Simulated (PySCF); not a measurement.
# B2H7NOSi: core binding energies at several levels of theory, part 3 of 4

PySCF 2.14.0. Atoms count from 0. The steps go on from the part before.

## Step 8: Core-electron binding energies: SCAN, X2C

The job: settings as JSON, then the geometry in Å.

```
{"job": {"kind": "xps", "basis": "pcX-1"}, "charge": 0, "multiplicity": 1}
B     -2.740213    -0.122483    -0.044171
N     -1.414827    -0.442420    -0.401041
B     -0.223508     0.136456     0.143239
O      0.978437    -0.295879    -0.319260
Si     2.555593     0.127087     0.053809
H     -3.657726    -0.690024    -0.591116
H     -2.933315     0.715469     0.804457
H     -1.267942    -1.148086    -1.118540
H     -0.307106     0.990060     0.998157
H      3.329978    -1.130012     0.244125
H      3.126552     0.900979    -1.084570
H      2.589570     0.949239     1.298838
```

Method: delta-SCF UKS SCAN, pcX-1 on the ionised atom, pcseg-1 elsewhere, spin-free X2C.

The log of the run:

```text
ground state, core basis on atom 0 (B), 119 functions
  cycle   1  E = -473.91852350  |g| = 7.13e-01
  cycle   2  E = -473.62705173  |g| = 1.40e+00
  cycle   3  E = -474.01366187  |g| = 1.65e-01
  cycle   4  E = -474.01956237  |g| = 6.24e-02
  cycle   5  E = -474.02034363  |g| = 2.56e-02
  cycle   6  E = -474.02050380  |g| = 4.37e-03
  cycle   7  E = -474.02050810  |g| = 1.18e-03
  cycle   8  E = -474.02051071  |g| = 3.23e-04
  E(ground) = -474.06223612 Eh
hole in B 1s of atom 0
  cycle   1  E = -466.41905149  |g| = 1.15e+00
  cycle   2  E = -464.49064878  |g| = 1.76e+00
  cycle   3  E = -466.64227584  |g| = 5.08e-01
  cycle   4  E = -466.78131926  |g| = 2.98e-01
  cycle   5  E = -466.81191167  |g| = 1.48e-01
  cycle   6  E = -466.82088259  |g| = 3.91e-02
  cycle   7  E = -466.82168241  |g| = 2.87e-02
  cycle   8  E = -466.82216542  |g| = 8.80e-03
  cycle   9  E = -466.82234406  |g| = 7.78e-03
  cycle  10  E = -466.82249549  |g| = 5.95e-03
  cycle  11  E = -466.82260744  |g| = 2.77e-03
  cycle  12  E = -466.82262058  |g| = 1.25e-03
  cycle  13  E = -466.82262656  |g| = 7.74e-04
  cycle  14  E = -466.82262757  |g| = 1.36e-04
  E(ion) = -466.86459984 Eh   <S^2> = 0.8869   hole on atom = 1.000   binding energy = 195.858 eV
ground state, core basis on atom 1 (N), 119 functions
  cycle   1  E = -474.02146689  |g| = 3.67e-02
  cycle   2  E = -474.02097368  |g| = 5.83e-02
  cycle   3  E = -474.02168520  |g| = 4.70e-03
  cycle   4  E = -474.02168763  |g| = 3.16e-03
  cycle   5  E = -474.02169033  |g| = 5.84e-04
  cycle   6  E = -474.02169033  |g| = 5.51e-05
  E(ground) = -474.06048980 Eh
hole in N 1s of atom 1
  cycle   1  E = -458.43793286  |g| = 1.86e+00
  cycle   2  E = -457.88435816  |g| = 2.00e+00
  cycle   3  E = -459.06988349  |g| = 4.33e-01
  cycle   4  E = -459.08262399  |g| = 3.66e-01
  cycle   5  E = -459.13439995  |g| = 4.90e-02
  cycle   6  E = -459.13531530  |g| = 8.01e-03
  cycle   7  E = -459.13534784  |g| = 2.53e-03
  cycle   8  E = -459.13535202  |g| = 7.88e-04
  cycle   9  E = -459.13535150  |g| = 2.61e-04
  E(ion) = -459.17256542 Eh   <S^2> = 0.7639   hole on atom = 1.000   binding energy = 405.121 eV
ground state, core basis on atom 2 (B), 119 functions
  cycle   1  E = -474.02105381  |g| = 3.56e-02
  cycle   2  E = -474.02060973  |g| = 5.34e-02
  cycle   3  E = -474.02125519  |g| = 7.31e-03
  cycle   4  E = -474.02126215  |g| = 3.69e-03
  cycle   5  E = -474.02126460  |g| = 6.94e-04
  cycle   6  E = -474.02126481  |g| = 1.77e-04
  E(ground) = -474.06301589 Eh
hole in B 1s of atom 2
  cycle   1  E = -466.38214696  |g| = 1.17e+00
  cycle   2  E = -464.52339398  |g| = 1.85e+00
  cycle   3  E = -466.65003695  |g| = 4.36e-01
  cycle   4  E = -466.75109730  |g| = 2.47e-01
  cycle   5  E = -466.76556806  |g| = 1.75e-01
  cycle   6  E = -466.77869647  |g| = 6.08e-02
  cycle   7  E = -466.78011382  |g| = 1.74e-02
  cycle   8  E = -466.78026871  |g| = 4.99e-03
  cycle   9  E = -466.78029580  |g| = 2.30e-03
  cycle  10  E = -466.78030450  |g| = 1.23e-03
  cycle  11  E = -466.78030644  |g| = 3.86e-04
  E(ion) = -466.82215021 Eh   <S^2> = 0.7834   hole on atom = 1.000   binding energy = 197.034 eV
ground state, core basis on atom 3 (O), 119 functions
  cycle   1  E = -474.02470469  |g| = 3.31e-02
  cycle   2  E = -474.02435228  |g| = 5.15e-02
  cycle   3  E = -474.02481886  |g| = 8.14e-03
  cycle   4  E = -474.02482824  |g| = 2.95e-03
  cycle   5  E = -474.02483061  |g| = 6.55e-04
  cycle   6  E = -474.02483120  |g| = 8.48e-05
  E(ground) = -474.06227169 Eh
hole in O 1s of atom 3
  cycle   1  E = -453.41291692  |g| = 2.22e+00
  cycle   2  E = -452.94371921  |g| = 2.17e+00
  cycle   3  E = -454.15913417  |g| = 4.43e-01
  cycle   4  E = -454.18383699  |g| = 3.12e-01
  cycle   5  E = -454.23113841  |g| = 5.22e-02
  cycle   6  E = -454.23234617  |g| = 1.05e-02
  cycle   7  E = -454.23239961  |g| = 4.04e-03
  cycle   8  E = -454.23240990  |g| = 1.31e-03
  cycle   9  E = -454.23241101  |g| = 3.61e-04
  E(ion) = -454.27081383 Eh   <S^2> = 0.7612   hole on atom = 1.000   binding energy = 538.553 eV
ground state, core basis on atom 4 (Si), 131 functions
  cycle   1  E = -474.11998947  |g| = 1.85e-01
  cycle   2  E = -474.11965729  |g| = 6.53e-02
  cycle   3  E = -474.11891546  |g| = 8.52e-02
  cycle   4  E = -474.12026623  |g| = 1.10e-02
  cycle   5  E = -474.12028416  |g| = 1.44e-03
  cycle   6  E = -474.12028529  |g| = 3.71e-04
  E(ground) = -474.11891237 Eh
hole in Si 1s of atom 4
  cycle   1  E = -405.15807978  |g| = 4.34e+00
  cycle   2  E = -403.70120378  |g| = 2.34e+00
  cycle   3  E = -397.37871747  |g| = 2.74e+00
  cycle   4  E = -406.04775075  |g| = 5.43e-01
  cycle   5  E = -406.10881314  |g| = 4.84e-01
  cycle   6  E = -406.19555963  |g| = 1.05e-01
  cycle   7  E = -406.20240754  |g| = 3.90e-02
  cycle   8  E = -406.20292857  |g| = 2.18e-02
  cycle   9  E = -406.20313365  |g| = 6.63e-03
  cycle  10  E = -406.20315402  |g| = 1.65e-03
  cycle  11  E = -406.20315600  |g| = 3.28e-04
  E(ion) = -406.21052509 Eh   <S^2> = 0.7522   hole on atom = 1.000   binding energy = 1847.881 eV
hole in Si 2p of atom 4
  cycle   1  E = -469.81570793  |g| = 1.22e+00
  cycle   2  E = -468.14268090  |g| = 1.44e+00
  cycle   3  E = -469.56801554  |g| = 8.98e-01
  cycle   4  E = -470.06856752  |g| = 2.86e-01
  cycle   5  E = -470.10748073  |g| = 2.10e-01
  cycle   6  E = -470.12585390  |g| = 3.77e-02
  cycle   7  E = -470.12692259  |g| = 1.54e-02
  cycle   8  E = -470.12704942  |g| = 3.99e-03
  cycle   9  E = -470.12705724  |g| = 1.72e-03
  cycle  10  E = -470.12705850  |g| = 6.45e-04
  cycle  11  E = -470.12705791  |g| = 1.49e-04
  E(ion) = -470.13695958 Eh   <S^2> = 0.7512   hole on atom = 1.002   binding energy = 108.354 eV
  2p3/2 = 108.094 eV   2p1/2 = 108.717 eV
```

Wall time 28 s (1 thread of Arm Neoverse V1, shared host); peak memory 0.55 GiB.

The holes in one table. −ε is the ground-state orbital energy:

| hole | stands for | environment | ΔSCF (eV; 2p as the shell's mean) | −ε (eV) | ⟨S²⟩ |
| --- | --- | --- | --- | --- | --- |
| B1s on B0 | B0 | boron bonded to N, 2 H | 195.86 (doubtful) | 179.9 | 0.887 |
| N1s on N1 | N1 | nitrogen bonded to 2 B, H | 405.12 | 385.9 | 0.764 |
| B1s on B2 | B2 | boron bonded to N, O, H | 197.03 | 180.9 | 0.783 |
| O1s on O3 | O3 | oxygen bonded to B, Si | 538.55 | 516.8 | 0.761 |
| Si1s on Si4 | Si4 | silicon bonded to O, 3 H | 1847.88 | 1794.4 | 0.752 |
| Si2p on Si4 | Si4 | silicon bonded to O, 3 H | 108.30 | 97.2 | 0.751 |

Doubtful: the ion did not converge, its hole moved, or its ⟨S²⟩ is well above 0.75.

With the spin-orbit splitting: Si4 2p3/2 108.09, 2p1/2 108.72 eV. The table gives each 2p level as the mean over the whole 2p shell (two parts 2p3/2, one part 2p1/2), which differs a little from the single hole in the log.

## Step 9: Core-electron binding energies: SCAN, X2C

Settings changed since step 8:

```diff
@@ -1,2 +1,2 @@
-{"job": {"kind": "xps", "basis": "pcX-1"}, "charge": 0, "multiplicity": 1}
+{"job": {"kind": "xps", "basis": "def2-TZVP"}, "charge": 0, "multiplicity": 1}
 B     -2.740213    -0.122483    -0.044171
```

Method: delta-SCF UKS SCAN, def2-TZVP on the ionised atom, pcseg-1 elsewhere, spin-free X2C.

The log of the run:

```text
ground state, core basis on atom 0 (B), 126 functions
  cycle   1  E = -473.93026734  |g| = 7.17e-01
  cycle   2  E = -473.64052984  |g| = 1.39e+00
  cycle   3  E = -474.02640216  |g| = 1.68e-01
  cycle   4  E = -474.03255574  |g| = 6.24e-02
  cycle   5  E = -474.03334631  |g| = 2.58e-02
  cycle   6  E = -474.03351070  |g| = 4.56e-03
  cycle   7  E = -474.03351364  |g| = 1.24e-03
  cycle   8  E = -474.03351550  |g| = 3.33e-04
  E(ground) = -474.07520077 Eh
hole in B 1s of atom 0
  cycle   1  E = -466.42878785  |g| = 1.13e+00
  cycle   2  E = -464.55518492  |g| = 1.61e+00
  cycle   3  E = -466.59460875  |g| = 5.64e-01
  cycle   4  E = -466.78012631  |g| = 2.73e-01
  cycle   5  E = -466.80941688  |g| = 1.56e-01
  cycle   6  E = -466.81904347  |g| = 5.01e-02
  cycle   7  E = -466.82051153  |g| = 2.69e-02
  cycle   8  E = -466.82093203  |g| = 8.73e-03
  cycle   9  E = -466.82110381  |g| = 7.16e-03
  cycle  10  E = -466.82127605  |g| = 5.78e-03
  cycle  11  E = -466.82137831  |g| = 3.58e-03
  cycle  12  E = -466.82141740  |g| = 1.41e-03
  cycle  13  E = -466.82142142  |g| = 7.21e-04
  cycle  14  E = -466.82142257  |g| = 2.48e-04
  E(ion) = -466.86395588 Eh   <S^2> = 0.8740   hole on atom = 1.000   binding energy = 196.228 eV
ground state, core basis on atom 1 (N), 126 functions
  cycle   1  E = -474.05004087  |g| = 1.07e-02
  cycle   2  E = -474.05004226  |g| = 7.69e-03
  cycle   3  E = -474.05005486  |g| = 3.45e-03
  cycle   4  E = -474.05005784  |g| = 1.30e-03
  cycle   5  E = -474.05005655  |g| = 1.20e-04
  E(ground) = -474.08941350 Eh
hole in N 1s of atom 1
  cycle   1  E = -458.46524708  |g| = 1.81e+00
  cycle   2  E = -457.94328756  |g| = 1.84e+00
  cycle   3  E = -459.06117493  |g| = 4.80e-01
  cycle   4  E = -459.09562609  |g| = 3.63e-01
  cycle   5  E = -459.14646575  |g| = 4.91e-02
  cycle   6  E = -459.14741617  |g| = 6.43e-03
  cycle   7  E = -459.14744085  |g| = 2.63e-03
  cycle   8  E = -459.14744317  |g| = 7.45e-04
  cycle   9  E = -459.14744423  |g| = 2.72e-04
  E(ion) = -459.18491841 Eh   <S^2> = 0.7633   hole on atom = 1.000   binding energy = 405.572 eV
ground state, core basis on atom 2 (B), 126 functions
  cycle   1  E = -474.03790877  |g| = 3.06e-02
  cycle   2  E = -474.03785168  |g| = 3.12e-02
  cycle   3  E = -474.03806254  |g| = 7.33e-03
  cycle   4  E = -474.03807142  |g| = 3.71e-03
  cycle   5  E = -474.03807309  |g| = 5.02e-04
  cycle   6  E = -474.03807320  |g| = 2.16e-04
  E(ground) = -474.07953647 Eh
hole in B 1s of atom 2
  cycle   1  E = -466.39824515  |g| = 1.15e+00
  cycle   2  E = -464.59234851  |g| = 1.72e+00
  cycle   3  E = -466.62899349  |g| = 4.79e-01
  cycle   4  E = -466.76274422  |g| = 2.16e-01
  cycle   5  E = -466.77055291  |g| = 1.76e-01
  cycle   6  E = -466.78426943  |g| = 6.25e-02
  cycle   7  E = -466.78583907  |g| = 1.73e-02
  cycle   8  E = -466.78599524  |g| = 4.15e-03
  cycle   9  E = -466.78601936  |g| = 2.12e-03
  cycle  10  E = -466.78602934  |g| = 1.14e-03
  cycle  11  E = -466.78603130  |g| = 4.25e-04
  E(ion) = -466.82836298 Eh   <S^2> = 0.7770   hole on atom = 1.000   binding energy = 197.314 eV
ground state, core basis on atom 3 (O), 126 functions
  cycle   1  E = -474.06937074  |g| = 7.07e-02
  cycle   2  E = -474.06651785  |g| = 1.43e-01
  cycle   3  E = -474.07021260  |g| = 6.75e-03
  cycle   4  E = -474.07022349  |g| = 1.86e-03
  cycle   5  E = -474.07022248  |g| = 9.30e-04
  cycle   6  E = -474.07022206  |g| = 1.81e-04
  E(ground) = -474.10706841 Eh
hole in O 1s of atom 3
  cycle   1  E = -453.45461073  |g| = 2.14e+00
  cycle   2  E = -453.02264075  |g| = 1.95e+00
  cycle   3  E = -454.15901593  |g| = 5.01e-01
  cycle   4  E = -454.21233147  |g| = 3.02e-01
  cycle   5  E = -454.25607923  |g| = 6.14e-02
  cycle   6  E = -454.25777144  |g| = 9.14e-03
  cycle   7  E = -454.25781272  |g| = 3.97e-03
  cycle   8  E = -454.25782097  |g| = 1.35e-03
  cycle   9  E = -454.25782370  |g| = 3.92e-04
  E(ion) = -454.29565673 Eh   <S^2> = 0.7611   hole on atom = 1.000   binding energy = 539.096 eV
ground state, core basis on atom 4 (Si), 128 functions
  cycle   1  E = -474.06815315  |g| = 1.26e-01
  cycle   2  E = -474.06085185  |g| = 2.32e-01
  cycle   3  E = -474.07073865  |g| = 1.87e-02
  cycle   4  E = -474.07080214  |g| = 3.09e-03
  cycle   5  E = -474.07080226  |g| = 1.58e-03
  cycle   6  E = -474.07080491  |g| = 4.12e-04
  E(ground) = -474.07024798 Eh
hole in Si 1s of atom 4
  cycle   1  E = -405.09090236  |g| = 2.95e+00
  cycle   2  E = -403.50812347  |g| = 2.01e+00
  cycle   3  E = -402.21419650  |g| = 1.78e+00
  cycle   4  E = -405.91780084  |g| = 4.09e-01
  cycle   5  E = -405.96996693  |g| = 3.35e-01
  cycle   6  E = -406.00950069  |g| = 1.07e-01
  cycle   7  E = -406.01563209  |g| = 3.23e-02
  cycle   8  E = -406.01601926  |g| = 1.58e-02
  cycle   9  E = -406.01615128  |g| = 4.23e-03
  cycle  10  E = -406.01616231  |g| = 8.80e-04
  cycle  11  E = -406.01616300  |g| = 3.47e-04
  E(ion) = -406.02414446 Eh   <S^2> = 0.7520   hole on atom = 1.000   binding energy = 1851.629 eV
hole in Si 2p of atom 4
  cycle   1  E = -469.76748965  |g| = 1.18e+00
  cycle   2  E = -468.03873009  |g| = 1.42e+00
  cycle   3  E = -469.61595433  |g| = 7.82e-01
  cycle   4  E = -470.02330096  |g| = 2.76e-01
  cycle   5  E = -470.05444979  |g| = 2.13e-01
  cycle   6  E = -470.07390422  |g| = 3.73e-02
  cycle   7  E = -470.07488935  |g| = 1.69e-02
  cycle   8  E = -470.07500564  |g| = 7.83e-03
  cycle   9  E = -470.07503510  |g| = 1.40e-03
  cycle  10  E = -470.07503608  |g| = 5.82e-04
  cycle  11  E = -470.07503692  |g| = 1.12e-04
  E(ion) = -470.08683047 Eh   <S^2> = 0.7512   hole on atom = 1.003   binding energy = 108.394 eV
  2p3/2 = 108.144 eV   2p1/2 = 108.757 eV
```

Run time: 31 s. Hardware: 1 thread of Arm Neoverse V1, shared host; peak memory 0.55 GiB.

Binding energies by hole, beside the orbital energy of the ground state; the difference holds orbital relaxation and, for a density functional, its self-interaction error:

| hole | stands for | environment | ΔSCF (eV; 2p as the shell's mean) | −ε (eV) | ⟨S²⟩ |
| --- | --- | --- | --- | --- | --- |
| B1s on B0 | B0 | boron bonded to N, 2 H | 196.23 (doubtful) | 180.0 | 0.874 |
| N1s on N1 | N1 | nitrogen bonded to 2 B, H | 405.57 | 385.9 | 0.763 |
| B1s on B2 | B2 | boron bonded to N, O, H | 197.31 | 181.0 | 0.777 |
| O1s on O3 | O3 | oxygen bonded to B, Si | 539.10 | 516.9 | 0.761 |
| Si1s on Si4 | Si4 | silicon bonded to O, 3 H | 1851.63 | 1795.3 | 0.752 |
| Si2p on Si4 | Si4 | silicon bonded to O, 3 H | 108.35 | 97.1 | 0.751 |

Doubtful: the ion did not converge, its hole moved, or its ⟨S²⟩ is well above 0.75.

With the spin-orbit splitting: Si4 2p3/2 108.14, 2p1/2 108.76 eV. The table gives each 2p level as the mean over the whole 2p shell (two parts 2p3/2, one part 2p1/2), which differs a little from the single hole in the log.

(Continued in part 4 of 4.)
